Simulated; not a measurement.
# SnGe7: lattice vibrations and screening, part 3 of 4

Aim: for SnGe7, relax the cell, relax to small forces and stress and get the zone-centre modes.

DFT PBEsol, scalar-relativistic, plane waves, PAW. Earlier steps stand in the parts before.

**4. The relaxation**

input.yaml reads:

```yaml
crystal:
  lattice:
    - [5.7930315444, 0.0, 0.0]
    - [0.0, -5.7930315444, 0.0]
    - [0.0, 0.0, -5.7930315444]
  atoms:
    - { symbol: Sn, position: [0.0, 0.5, 0.5] }
    - { symbol: Ge, position: [0.5, 0.0, 0.5] }
    - { symbol: Ge, position: [0.5, 0.5, 0.0] }
    - { symbol: Ge, position: [0.0, 0.0, 0.0] }
    - { symbol: Ge, position: [0.2585716571, 0.2414283429, 0.2414283429] }
    - { symbol: Ge, position: [0.7414283429, 0.7585716571, 0.2414283429] }
    - { symbol: Ge, position: [0.7414283429, 0.2414283429, 0.7585716571] }
    - { symbol: Ge, position: [0.2585716571, 0.7585716571, 0.7585716571] }
basis:
  ecutwfc: 420
kpoints:
  mp_grid: { grid: [6, 6, 6] }
hamiltonian:
  xc: pbesol
scf:
  occupations: { method: gaussian, width: 0.1 }
output:
  forces: true
  stress: true
  eigenvalues: true
  write_density: true
  write_potential: true
  elf: true
  volumetric_format: npy
relax:
  adjacent_minimum: "off"
  f_tol: 0.005
  max_steps: 80
  cell: { stress_tol: 0.05 }
```

Run with:

```console
$ dft run input.yaml --threads 2 --pin off --max-ram 5120MiB --backend cpu --events-out ev --progress --plain --runs-dir out
```

The log of the run:

```text
Warning: RAYON_NUM_THREADS=2 ignored (pool sized by the plan → 2); use --threads N
Engine: dft, x86_64-unknown-linux-gnu
Pseudopotentials: kind: paw
Pseudopotential: Sn, paw, valence charge 14, recommended cutoff 420 eV (normal), Sn.paw
Pseudopotential: Ge, paw, valence charge 14, recommended cutoff 420 eV (normal), Ge.paw
Functional definition: PBEsol
  exchange = pbesol_x
  correlation = pbesol_c
Crystal: 8 atoms, lattice volume = 194.410 Å³
Basis set: ecut = 420 eV, 3791 PW (Γ), exchange–correlation on 80×80×80 points (8 copies of the dense FFT grid, shifted against one another)
Bands: 68, of which v1, the nominal top of the filled ones, is band 56 counted from 1 (55 counted from 0)
Symmetry: 24 space group operations
Space group: P-43m (ITA 215), of the structure as read, at distance tolerance 5.8e-5 Å
k-points: 20 of 216 (time reversal used)
Non-local potential: Sn, projectors of the file, l = 0: 2, l = 1: 2, l = 2: 2, l = 3: 2
Non-local potential: Ge, projectors of the file, l = 0: 2, l = 1: 2, l = 2: 3, l = 3: 1
PAW form: soft (Blöchl's): semilocal exchange-correlation on the pseudo side does not see the compensation charge
PAW frozen core: Sn, regenerated for the run's functional, and the local potential with it (the file was generated under x = pbe(κ = 0.804, μ = 0.2195149727645171), c = pbe(β = 0.06672455060314922))
PAW frozen core: Ge, regenerated for the run's functional, and the local potential with it (the file was generated under x = pbe(κ = 0.804, μ = 0.2195149727645171), c = pbe(β = 0.06672455060314922))
PAW one-centre angular grid: Sn, 590 points (default); XC on 64 Gauss nodes
PAW one-centre angular grid: Ge, 590 points (default); XC on 64 Gauss nodes
Initial density: superposition of atomic densities (neutral atoms: chi_scale 0, normalization atom), corrected by the library's trained network
Initial wavefunctions: pseudopotential atomic-orbital guess
Functional: x = pbesol(κ = 0.804, μ = 0.12345679012345678), c = pbesol(β = 0.046)
SCF iter   1: F=—  HF=-35723.995392 eV  |F-HF|=—  |Δ(HF+E_count)|=         —  Δρ=2.77e-3  dr2=2.17e-2  ethr=1.77e-3  ⟨swp⟩=6.7  Hψ=5069  notcnv=0  defer=2
preconditioner: auto → Resta (q_TF=auto, 2.489 Å⁻¹)  ε∞=2.6  [insulator: Δε(μ)=0.158 eV  Ē_g=22.028 eV  σ=0.100 eV  W_gap=0.74  n_scr=56 (ndim 8)  ℏωp=28.2 eV  f_vac=0.080  D(μ)=0.43/eV (n_scr^D=0)  ε∞_Penn≈2.6]
SCF iter   2: F=—  HF=-35723.985979 eV  |F-HF|=—  |Δ(HF+E_count)|=   9.41e-3  Δρ=1.69e-3  dr2=6.34e-3  ethr=1.93e-5  ⟨swp⟩=1.9  Hψ=1617  notcnv=0  defer=3
SCF iter   3: F=—  HF=-35723.986000 eV  |F-HF|=—  |Δ(HF+E_count)|=   2.09e-5  Δρ=6.56e-4  dr2=6.33e-4  ethr=5.66e-6  ⟨swp⟩=2.0  Hψ=2370  notcnv=0  defer=3
SCF iter   4: F=—  HF=-35723.985477 eV  |F-HF|=—  |Δ(HF+E_count)|=   5.23e-4  Δρ=1.91e-4  dr2=1.07e-4  ethr=5.65e-7  ⟨swp⟩=2.0  Hψ=2370  notcnv=0  defer=3
SCF iter   5: F=—  HF=-35723.985546 eV  |F-HF|=—  |Δ(HF+E_count)|=   6.85e-5  Δρ=6.48e-5  dr2=9.93e-6  ethr=9.59e-8  ⟨swp⟩=2.0  Hψ=1673  notcnv=0  defer=3
SCF iter   6: F=—  HF=-35723.985588 eV  |F-HF|=—  |Δ(HF+E_count)|=   4.24e-5  Δρ=2.50e-5  dr2=1.13e-6  ethr=8.86e-9  ⟨swp⟩=2.0  Hψ=2371  notcnv=0  defer=3
SCF iter   7: F=-35723.985588 eV  HF=-35723.985588 eV  |F-HF|=3.13e-8  |Δ(HF+E_count)|=   1.06e-7  Δρ=6.73e-6  dr2=7.30e-8  ethr=8.93e-11  ⟨swp⟩=11.8  Hψ=10033  notcnv=0
SCF 1 converged in 7 iterations: F = -35723.985588 eV  dr2 = 7.30e-8
relax step   1: F+E_penalty+E_count = -35723.98558813 eV  Δ(F+E_penalty+E_count) = +0.000e0 eV  max|allowed force component| = 8.815e-3 eV/Å  Δτ_max = 0.0000 Å  P = -0.067 GPa  Ω = 194.410 Å³  (7 SCF iters, dr2 threshold 1.00e-7 eV, accepted)
Crystal: 8 atoms, lattice volume = 194.162 Å³
Initial density: handed on by an earlier stage of this run
Initial wavefunctions: those handed on with the density
iter 1 solved again at ethr=1.82e-8 eV; its pass at ethr=3.10e-3 eV (dr2=2.04e-5 eV) is discarded
SCF iter   1: F=—  HF=-35723.985615 eV  |F-HF|=—  |Δ(HF+E_count)|=         —  Δρ=1.33e-4  dr2=1.77e-5  ethr=1.82e-8  ⟨swp⟩=2.7  Hψ=5678  notcnv=0
preconditioner: auto → Resta (q_TF=auto, 2.489 Å⁻¹)  ε∞=2.6  [insulator: Δε(μ)=0.159 eV  Ē_g=22.087 eV  σ=0.100 eV  W_gap=0.74  n_scr=56 (ndim 8)  ℏωp=28.2 eV  f_vac=0.061  D(μ)=0.43/eV (n_scr^D=0)  ε∞_Penn≈2.6]
SCF iter   2: F=—  HF=-35723.985645 eV  |F-HF|=—  |Δ(HF+E_count)|=   3.02e-5  Δρ=7.32e-5  dr2=5.93e-6  ethr=1.58e-8  ⟨swp⟩=1.0  Hψ=1360  notcnv=0
SCF iter   3: F=—  HF=-35723.985644 eV  |F-HF|=—  |Δ(HF+E_count)|=   1.01e-6  Δρ=6.99e-6  dr2=8.70e-8  ethr=5.29e-9  ⟨swp⟩=2.0  Hψ=1565  notcnv=0
SCF iter   4: F=—  HF=-35723.985644 eV  |F-HF|=—  |Δ(HF+E_count)|=   2.17e-8  Δρ=3.52e-6  dr2=2.14e-8  ethr=9.98e-12  ⟨swp⟩=9.1  Hψ=8009  notcnv=0
SCF iter   5: F=-35723.985644 eV  HF=-35723.985644 eV  |F-HF|=2.26e-9  |Δ(HF+E_count)|=   5.41e-9  Δρ=1.26e-6  dr2=3.83e-9  ethr=9.98e-12  ⟨swp⟩=7.2  Hψ=7148  notcnv=0
SCF 2 converged in 5 iterations: F = -35723.985644 eV  dr2 = 3.83e-9
relax step   2: F+E_penalty+E_count = -35723.98564447 eV  Δ(F+E_penalty+E_count) = -5.634e-5 eV  max|allowed force component| = 1.117e-2 eV/Å  Δτ_max = 0.0024 Å  P = +0.021 GPa  Ω = 194.162 Å³  energy of the carried Pulay correction = +3.966e-5 eV  (5 SCF iters, dr2 threshold 1.12e-8 eV, accepted)
Crystal: 8 atoms, lattice volume = 194.176 Å³
iter 1 solved again at ethr=3.82e-9 eV; its pass at ethr=3.10e-3 eV (dr2=4.28e-6 eV) is discarded
SCF iter   1: F=—  HF=-35723.985669 eV  |F-HF|=—  |Δ(HF+E_count)|=         —  Δρ=7.70e-5  dr2=4.37e-6  ethr=3.82e-9  ⟨swp⟩=3.0  Hψ=4901  notcnv=0
preconditioner: auto → Resta (q_TF=auto, 2.489 Å⁻¹)  ε∞=2.6  [insulator: Δε(μ)=0.159 eV  Ē_g=22.086 eV  σ=0.100 eV  W_gap=0.74  n_scr=56 (ndim 8)  ℏωp=28.2 eV  f_vac=0.061  D(μ)=0.43/eV (n_scr^D=0)  ε∞_Penn≈2.6]
SCF iter   2: F=—  HF=-35723.985696 eV  |F-HF|=—  |Δ(HF+E_count)|=   2.67e-5  Δρ=4.15e-5  dr2=1.36e-6  ethr=3.82e-9  ⟨swp⟩=1.0  Hψ=1360  notcnv=0
SCF iter   3: F=—  HF=-35723.985696 eV  |F-HF|=—  |Δ(HF+E_count)|=   4.39e-9  Δρ=3.25e-6  dr2=1.82e-8  ethr=1.22e-9  ⟨swp⟩=2.6  Hψ=2155  notcnv=0
SCF iter   4: F=-35723.985696 eV  HF=-35723.985696 eV  |F-HF|=1.78e-9  |Δ(HF+E_count)|=   4.55e-9  Δρ=1.57e-6  dr2=3.83e-9  ethr=6.97e-12  ⟨swp⟩=7.8  Hψ=7548  notcnv=0
SCF 3 converged in 4 iterations: F = -35723.985696 eV  dr2 = 3.83e-9
relax step   3: F+E_penalty+E_count = -35723.98569579 eV  Δ(F+E_penalty+E_count) = -5.133e-5 eV  max|allowed force component| = 1.111e-3 eV/Å  Δτ_max = 0.0015 Å  P = +0.011 GPa  Ω = 194.176 Å³  energy of the carried Pulay correction = +3.737e-5 eV  (4 SCF iters, dr2 threshold 7.80e-9 eV, accepted)
Initial wavefunctions: pseudopotential atomic-orbital guess (no wavefunctions were taken with the density)
iter 1 solved again at ethr=3.99e-7 eV; its pass at ethr=3.10e-3 eV (dr2=4.47e-4 eV) is discarded
SCF iter   1: F=—  HF=-35723.985630 eV  |F-HF|=—  |Δ(HF+E_count)|=         —  Δρ=3.15e-6  dr2=3.18e-8  ethr=3.99e-7  ⟨swp⟩=2.9  Hψ=7887  notcnv=0
eigensolver tolerance schedule: the retry pair's looser diagonalisation over-reported the residual by 14033.13 of it (diagonalisation noise at an unbounded share of the residual, at the tolerance the schedule requests for it); recorded, not acted on — ethr = c·dr2/N_el stays at c = 1.0e-1
preconditioner: auto → Resta (q_TF=auto, 2.489 Å⁻¹)  ε∞=2.6  [insulator: Δε(μ)=0.159 eV  Ē_g=22.086 eV  σ=0.100 eV  W_gap=0.74  n_scr=56 (ndim 8)  ℏωp=28.2 eV  f_vac=0.062  D(μ)=0.43/eV (n_scr^D=0)  ε∞_Penn≈2.6]
SCF iter   2: F=—  HF=-35723.985656 eV  |F-HF|=—  |Δ(HF+E_count)|=   2.66e-5  Δρ=2.04e-6  dr2=1.78e-8  ethr=2.84e-11  ⟨swp⟩=3.5  Hψ=3014  notcnv=0
SCF iter   3: F=—  HF=-35723.985656 eV  |F-HF|=—  |Δ(HF+E_count)|=   4.60e-9  Δρ=1.29e-6  dr2=5.77e-9  ethr=1.59e-11  ⟨swp⟩=2.0  Hψ=1472  notcnv=0
SCF iter   4: F=—  HF=-35723.985656 eV  |F-HF|=—  |Δ(HF+E_count)|=   1.28e-9  Δρ=2.97e-7  dr2=2.29e-10  ethr=5.15e-12  ⟨swp⟩=2.0  Hψ=1636  notcnv=0
SCF iter   5: F=—  HF=-35723.985656 eV  |F-HF|=—  |Δ(HF+E_count)|=  1.16e-10  Δρ=2.17e-7  dr2=1.94e-10  ethr=1.00e-12  ⟨swp⟩=8.4  Hψ=7057  notcnv=0
SCF iter   6: F=—  HF=-35723.985656 eV  |F-HF|=—  |Δ(HF+E_count)|=  4.37e-11  Δρ=1.53e-7  dr2=1.05e-10  ethr=1.00e-12  ⟨swp⟩=1.0  Hψ=1360  notcnv=0
SCF iter   7: F=-35723.985656 eV  HF=-35723.985656 eV  |F-HF|=7.28e-12  |Δ(HF+E_count)|=  2.91e-11  Δρ=4.61e-8  dr2=8.89e-12  ethr=1.00e-12  ⟨swp⟩=6.0  Hψ=5387  notcnv=0
SCF 4 converged in 7 iterations: F = -35723.985656 eV  dr2 = 8.89e-12
relax step   4: F+E_penalty+E_count = -35723.98565619 eV  Δ(F+E_penalty+E_count) = +3.960e-5 eV  max|allowed force component| = 1.104e-3 eV/Å  Δτ_max = 0.0000 Å  P = +0.011 GPa  Ω = 194.176 Å³  stress off target by 1.14e-2 GPa  SCF on the basis re-selected at this cell (its energy is not comparable with the rows above)  (7 SCF iters)
basis re-selected at this cell: Δ(F+E_penalty+E_count) = +3.960e-5 eV, ΔP = -0.000 GPa vs the last step (what re-selecting the basis moved, of the pressure what is left beyond the Pulay correction that the steps carried, after the strain that the cell walked since its last selection, with what the two solves' SCF thresholds leave and, on support functions, any second-order correction that the steps lacked; it is no measure of the basis error at this ecutwfc). This SCF's stress stands 1.14e-2 GPa from its target on what of the cell is left free (relax.cell.stress_tol is 5.00e-2 GPa) and its largest allowed force component is 1.10e-3 eV/Å (relax.f_tol is 5.00e-3 eV/Å): within both
SCF converged after 7 iterations
Free energy (F): -35723.985656 eV
Harris-Foulkes:  -35723.985656 eV  (|F-HF|=7.28e-12)
Internal energy: -35723.983513 eV  (E = F + TS)
E sigma→0 (E₀):  -35723.984585 eV
Entropy (-TS):   -0.002143 eV (-0.268 meV/atom)
Fermi energy:    8.162790 eV
--- Per-component energies (eV) ---
  E_band       = -1198.297051
  E_kinetic    = 967.608643
  E_local      = -18609.189362  (includes V_loc(G=0)·N_el)
  E_nonlocal   = 2909.135795
  E_hartree    = 8315.624244
  E_xc         = -902.892195
  E_vxc        = -548.726391  (∫ρ·V_xc dr)
  E_paw        = -17919.469009  (= ΣΔE_a)
  E_vpaw       = -2548.376361  (= ΣTr[D̂ρ^β])
  E_aug_tail   = 0.002125  (compensation charges beyond the density's cutoff)
  E_ewald      = -10491.514147
  E_core_change = 6.710393  (= ΣΔE_core)
  E_smearing   = -0.002143  (= −TS)
  E_closure    = -0.000000  (closes the sum)
  Σ components = -35723.985656   (vs F -35723.985656, Δ=0.00e0)
--- Forces (eV/Å), atoms counted from 1 ---
  atom   1  Sn    -0.00000000    -0.00000000    -0.00000000
  atom   2  Ge    -0.00000000     0.00000000     0.00000000
  atom   3  Ge     0.00000000    -0.00000000    -0.00000000
  atom   4  Ge    -0.00000000     0.00000000     0.00000000
  atom   5  Ge    -0.00110405    -0.00110405    -0.00110405
  atom   6  Ge     0.00110405     0.00110405    -0.00110405
  atom   7  Ge     0.00110405    -0.00110405     0.00110405
  atom   8  Ge    -0.00110405     0.00110405     0.00110405
  max |Σ_I F_I| component: 4.29e-17 eV/Å
--- Stress (GPa, compression-positive) ---
        0.011360       0.000000      -0.000000
        0.000000       0.011360       0.000000
       -0.000000       0.000000       0.011360
  P = ⅓ Tr σ = 0.0114 GPa (0.114 kbar)
--- Band table (eV; the first three rows and the last of 20) ---
  k-point 0: bands = ["-16.6511", "-16.6511", "-16.6511", "-16.6253", "-16.6253", "-16.6253", "-16.6026", "-16.6026", "-16.6026", "-16.5780", "-16.5780", "-16.5574", "-16.5562", "-16.5562", "-16.5215", "-16.4471", "-16.4471", "-16.4471", "-16.4289", "-16.4289", "-16.4289", "-16.4233", "-16.4223", "-16.4223", "-16.3896", "-16.3896", "-16.3896", "-16.3785", "-16.3785", "-16.3627", "-16.3627", "-16.3627", "-16.3269", "-16.3269", "-16.3269", "-13.1560", "-13.1560", "-13.1560", "-13.1168", "-13.1168", "-4.2240", "-0.6672", "-0.6672", "-0.5812", "-0.5812", "-0.5812", "0.2907", "5.1714", "5.1714", "5.1714", "5.3026", "5.3026", "5.3026", "7.6722", "8.2375", "8.2375", "8.2375", "8.8206", "8.8206", "8.8206", "9.0121", "9.0121", "9.0300", "10.7068", "10.7068", "10.7068", "14.1582", "17.0599"]
  k-point 1: bands = ["-16.6531", "-16.6516", "-16.6516", "-16.6297", "-16.6270", "-16.6270", "-16.6071", "-16.6000", "-16.6000", "-16.5736", "-16.5734", "-16.5553", "-16.5541", "-16.5483", "-16.5238", "-16.4463", "-16.4455", "-16.4455", "-16.4326", "-16.4323", "-16.4294", "-16.4294", "-16.4274", "-16.4185", "-16.3925", "-16.3925", "-16.3906", "-16.3813", "-16.3783", "-16.3610", "-16.3610", "-16.3556", "-16.3271", "-16.3271", "-16.3253", "-13.1561", "-13.1561", "-13.1560", "-13.1168", "-13.1167", "-4.1170", "-1.6180", "-0.6500", "-0.5598", "-0.5598", "-0.0735", "0.9004", "4.9650", "4.9761", "4.9761", "5.0153", "5.3662", "5.3662", "6.5308", "7.7985", "7.7985", "8.6953", "9.0155", "9.3603", "9.3603", "9.4535", "9.5221", "9.8772", "10.3854", "11.2935", "11.2935", "14.7407", "15.8942"]
  k-point 2: bands = ["-16.6569", "-16.6528", "-16.6528", "-16.6364", "-16.6295", "-16.6295", "-16.6138", "-16.5956", "-16.5956", "-16.5693", "-16.5650", "-16.5512", "-16.5423", "-16.5339", "-16.5309", "-16.4490", "-16.4463", "-16.4413", "-16.4413", "-16.4363", "-16.4355", "-16.4314", "-16.4314", "-16.4155", "-16.3980", "-16.3980", "-16.3978", "-16.3861", "-16.3705", "-16.3581", "-16.3581", "-16.3474", "-16.3276", "-16.3276", "-16.3225", "-13.1562", "-13.1562", "-13.1560", "-13.1167", "-13.1165", "-3.8008", "-2.5129", "-0.6144", "-0.5155", "-0.5155", "0.0411", "2.1490", "4.5255", "4.5918", "4.5918", "4.6238", "5.1196", "5.6862", "5.6862", "7.0222", "7.0222", "8.7901", "9.5809", "10.0330", "10.5246", "10.6742", "10.6742", "10.7743", "11.0969", "12.4804", "12.4804", "14.3348", "14.3348"]
  k-point 19: bands = ["-16.6383", "-16.6383", "-16.6383", "-16.6325", "-16.6325", "-16.6267", "-16.6267", "-16.6267", "-16.6043", "-16.5538", "-16.5538", "-16.5538", "-16.5521", "-16.5521", "-16.5521", "-16.4584", "-16.4584", "-16.4584", "-16.4383", "-16.4383", "-16.4072", "-16.4072", "-16.4072", "-16.4013", "-16.4013", "-16.4013", "-16.3933", "-16.3636", "-16.3636", "-16.3636", "-16.3507", "-16.3507", "-16.3433", "-16.3433", "-16.3433", "-13.1568", "-13.1568", "-13.1568", "-13.1161", "-13.1161", "-2.3555", "-2.3555", "-2.3555", "-1.8287", "0.7889", "0.7889", "0.7889", "0.9811", "6.5402", "6.5402", "6.7418", "6.7418", "6.7418", "7.1796", "7.1796", "7.1796", "8.0202", "8.0202", "8.0202", "8.8089", "11.6521", "11.6521", "11.6521", "11.8629", "11.8629", "11.8629", "12.0694", "12.0694"]
--- Relaxed structure (3 steps of the walk, 3 accepted, 1 SCFs on fresh bases) ---
  F+E_penalty+E_count = -35723.98565619 eV   max|allowed force component| = 1.104e-3 eV/Å   (the final SCF, on the basis selected at the relaxed cell)
  cell:  # Å, volume = 194.1758 Å³
    - [5.790708713645794, -1.6049416203226967e-33, 7.382731453484405e-34]
    - [1.7333369499485123e-33, -5.790708713645794, 2.5679065925163142e-33]
    - [-7.382731453484405e-34, 2.5679065925163142e-33, -5.790708713645794]
  atoms:
    - { symbol: Sn, position: [7.0183601032696e-21, 0.5, 0.5] }
    - { symbol: Ge, position: [0.5, 1.1697266838784729e-20, 0.5] }
    - { symbol: Ge, position: [0.5, 0.5, 1.8715626942055622e-20] }
    - { symbol: Ge, position: [7.01836010327012e-21, 1.1697266838784737e-20, 1.8715626942055516e-20] }
    - { symbol: Ge, position: [0.25848522065252766, 0.24151477934747237, 0.24151477934747237] }
    - { symbol: Ge, position: [0.7415147793474723, 0.7584852206525278, 0.24151477934747237] }
    - { symbol: Ge, position: [0.7415147793474723, 0.24151477934747237, 0.7584852206525278] }
    - { symbol: Ge, position: [0.25848522065252766, 0.7584852206525278, 0.7584852206525278] }
```

Wall time 87 s (2 threads of Intel Xeon at 2.50GHz (Skylake/Cascade Lake), shared host); peak memory 0.6 GiB.

The steps of the relaxation:

```
step  energy from step 1 (eV/cell)  largest force component (eV/Å)  pressure (GPa)  volume (Å³)
   1                        0.0000                          0.0088           -0.07       194.41
   2                       -0.0001                          0.0112            0.02       194.16
   3                       -0.0001                          0.0011            0.01       194.18
   4                       -0.0001                          0.0011            0.01       194.18
```

Step 1 is the start. Step 4 repeats the geometry before it on a plane-wave basis chosen anew for that cell, so its energy need not be comparable with the rows above.

|  | before | after | change |
| --- | --- | --- | --- |
| a (Å) | 5.793 | 5.791 | 0.0 % |
| b (Å) | 5.793 | 5.791 | 0.0 % |
| c (Å) | 5.793 | 5.791 | 0.0 % |
| volume (Å³/atom) | 24.30 | 24.27 | -0.1 % |
| shortest distance (Å) | 2.481 | 2.480 | 0.0 % |
| space group (0.01 Å) | P-43m | P-43m | same |

Forces and stress were held to the start's 24 operations: a distortion of lower symmetry was not tested.

Density in a lattice plane of the grid's cell (edges 5.79 and 5.79 Å, at 0.500 of the third edge), which holds Sn and Ge.

Values in e/Å³, 12 rows by 12 columns:
```
 0.02  0.03  0.05  0.13  0.33  1.40  5.62  1.40  0.33  0.13  0.05  0.03
 0.05  0.06  0.08  0.13  0.21  0.33  0.43  0.33  0.21  0.13  0.08  0.06
 0.15  0.14  0.13  0.13  0.13  0.13  0.14  0.13  0.13  0.13  0.13  0.14
 0.62  0.42  0.23  0.13  0.08  0.05  0.05  0.05  0.08  0.13  0.23  0.42
 5.46  2.24  0.42  0.14  0.06  0.03  0.02  0.03  0.06  0.14  0.42  2.24
15.11  5.44  0.60  0.15  0.05  0.02  0.02  0.02  0.05  0.15  0.60  5.44
 5.46  2.24  0.42  0.14  0.06  0.03  0.02  0.03  0.06  0.14  0.42  2.24
 0.62  0.42  0.23  0.13  0.08  0.05  0.05  0.05  0.08  0.13  0.23  0.42
 0.15  0.14  0.13  0.13  0.13  0.13  0.14  0.13  0.13  0.13  0.13  0.14
 0.05  0.06  0.08  0.13  0.21  0.33  0.43  0.33  0.21  0.13  0.08  0.06
 0.02  0.03  0.05  0.13  0.33  1.40  5.62  1.40  0.33  0.13  0.05  0.03
 0.05  0.03  0.02  0.11  0.44  5.43 44.84  5.43  0.44  0.11  0.02  0.03
```
Columns run along the first of these edges and rows up along the second, over one cell in 12 and 12 even steps from the bottom left corner. Atoms in the plane (fractional): Sn at (0.00, 0.50), Ge at (0.50, 0.00).

ELF in the same plane.

Values, 12 rows by 12 columns:
```
0.03 0.05 0.13 0.38 0.47 0.30 0.13 0.30 0.47 0.38 0.13 0.05
0.14 0.17 0.23 0.37 0.54 0.48 0.41 0.48 0.54 0.37 0.23 0.17
0.36 0.40 0.42 0.37 0.37 0.38 0.37 0.38 0.37 0.37 0.42 0.40
0.31 0.34 0.47 0.42 0.23 0.13 0.10 0.13 0.23 0.42 0.47 0.34
0.06 0.20 0.34 0.40 0.17 0.04 0.02 0.04 0.17 0.40 0.34 0.20
0.00 0.07 0.31 0.36 0.14 0.03 0.01 0.03 0.14 0.36 0.31 0.07
0.06 0.20 0.34 0.40 0.17 0.04 0.02 0.04 0.17 0.40 0.34 0.20
0.31 0.34 0.47 0.42 0.23 0.13 0.10 0.13 0.23 0.42 0.47 0.34
0.36 0.40 0.42 0.37 0.37 0.38 0.37 0.38 0.37 0.37 0.42 0.40
0.14 0.17 0.23 0.37 0.54 0.48 0.41 0.48 0.54 0.37 0.23 0.17
0.03 0.05 0.13 0.38 0.47 0.30 0.13 0.30 0.47 0.38 0.13 0.05
0.02 0.02 0.09 0.36 0.42 0.13 0.12 0.13 0.42 0.36 0.09 0.02
```
Columns run along the first of these edges and rows up along the second, over one cell in 12 and 12 even steps from the bottom left corner. Atoms in the plane (fractional): Sn at (0.00, 0.50), Ge at (0.50, 0.00).

Both are smooth fields of the valence electrons: close to the nuclei they are not physical.

Outside the cores ELF peaks at 0.76 on the Ge–Ge line, 1.2 Å from Ge; 0.71 on the Ge–Sn line, 1.2 Å from Ge.

(Part 3 of 4 ends here.)
